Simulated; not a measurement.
# GaH5O2 (built from SMILES OO.[GaH3]): search for a transition state

Wanted: the transition state of a four-centre ligand exchange (form Ga1–O6, H2–H5 and break Ga1–H2, H5–O6). The guess is relaxed with those distances held, a saddle search follows, and vibrations and two downhill relaxations check it.

Program: an electronic-structure code, Gaussian basis. Level of theory: PBE0-D4, def2-SVP first, then def2-TZVP. These are calculated values, not measurements.

152 further runs of the same task are left out: 152 set aside as unsound or not needed. Runs told in other sessions of the task aren't counted.

## 1. Where the work starts

The guess: 8 atoms, charge 0, spin multiplicity 1.

Atoms are counted from 1 here; the program's logs count them from 0.

Bond lengths: Ga1–H2 1.832 Å, Ga1–H3 1.563 Å, Ga1–H4 1.554 Å, Ga1–O6 1.916 Å, H5–O6 1.243 Å, O6–O7 1.434 Å, O7–H8 0.968 Å. Angles: H2–Ga1–H3 112.2°, H2–Ga1–H4 112.7°, H2–Ga1–O6 70.1°, H3–Ga1–H4 120.3°, H3–Ga1–O6 112.3°, H4–Ga1–O6 118.7°, Ga1–O6–H5 77.1°, Ga1–O6–O7 148.9°, H5–O6–O7 133.9°, O6–O7–H8 104.4°.

Coordinates:

```xyz
8
GaH5O2
Ga   -0.6883   -0.0196   -0.9384
H    -0.0338   -1.6805   -0.5264
H     0.0903    0.6449   -2.1197
H    -2.2405    0.0423   -0.8906
H     0.3523   -1.1492    0.4019
O     0.2871    0.0533    0.7096
O     0.7278    0.8141    1.8421
H     1.5051    1.2946    1.5215
```

Distances that are to change: Ga1–O6 1.92 Å, H2–H5 1.14 Å, Ga1–H2 1.83 Å, H5–O6 1.24 Å.

## 2. Constrained relaxation of the guess

hold/in.yaml

```yaml
crystal:
  periodic: [false, false, false]
  atoms:
    - {symbol: Ga, position_ang: [-0.688300, -0.019600, -0.938400]}
    - {symbol: H, position_ang: [-0.033800, -1.680500, -0.526400]}
    - {symbol: H, position_ang: [0.090300, 0.644900, -2.119700]}
    - {symbol: H, position_ang: [-2.240500, 0.042300, -0.890600]}
    - {symbol: H, position_ang: [0.352300, -1.149200, 0.401900]}
    - {symbol: O, position_ang: [0.287100, 0.053300, 0.709600]}
    - {symbol: O, position_ang: [0.727800, 0.814100, 1.842100]}
    - {symbol: H, position_ang: [1.505100, 1.294600, 1.521500]}
basis:
  gaussian: {orbitals: def2-SVP}
hamiltonian: {xc: pbe0, dispersion: d4}
relax: {f_tol: 0.04, max_steps: 150, escape_saddle: false, constraints: [{distance: [0, 5]}, {distance: [1, 4]}, {distance: [0, 1]}, {distance: [4, 5]}]}
```

On the command line:

```bash
> dft run in.yaml --threads 4 --pin off --events-out ev --progress --plain --max-ram 9574MiB
```

The runs that follow: Force constants to start from; Saddle search in the small basis; Saddle search in triple zeta; Checking the order of the point; Relaxing after a step of 0.30 Å one way along the mode; Relaxing after a step of 0.30 Å the other way along the mode.

What does the calculation give? Wanted: imaginary mode; barrier from the start side; barrier from the end side; energy of the step; pairs that change; zero-point energy at the saddle.

As calculated:

| quantity | value |
| --- | --- |
| imaginary mode | 1133i cm⁻¹ |
| barrier from the start side | 80.2 kJ/mol |
| barrier from the end side | 81.3 kJ/mol |
| energy of the step | -1.1 kJ/mol |
| pairs that change | Ga1–O6 tightened, H2–H5 formed, Ga1–H2 broken, H5–O6 broken |
| zero-point energy at the saddle | 1.218 eV |

**Reading.** The point has a single imaginary mode (1133i cm⁻¹), as a transition state must. The two relaxations end on the structures that were planned. At PBE0-D4/def2-TZVP the electronic barrier is 80.2 kJ/mol, about 32 kT at 298 K, and the step runs 1.1 kJ/mol downhill. The barrier is thin enough for tunnelling; the leading (Wigner) term alone is a factor of 2.2 at 298 K. A step off the saddle overshot and began above it in energy, so the link to its end is likely but not proven. The ends are the nearest minima, not always the lowest complexes.

Timing: 160 of the runs behind this (inputs of 2 to 8 atoms) took 0.1 to 55 s of wall time each (median 1.5 s), on 4 threads of Arm Neoverse V2. Among them: PBE0-D4/def2-SVP (5 runs, 8 atoms), 0.7 to 29 s each; PBE0-D4/def2-TZVP relaxation (4 runs, 2 to 6 atoms), 0.15 to 28 s each; PBE0-D4/def2-TZVP (2 runs, 8 atoms), 24 to 31 s each; PBE0-D4/def2-TZVP vibrational analysis (7 runs, 2 to 8 atoms), 0.2 to 55 s each. The times give a sense of scale, and aren't a controlled comparison. The hosts were shared, and the program was a development build.
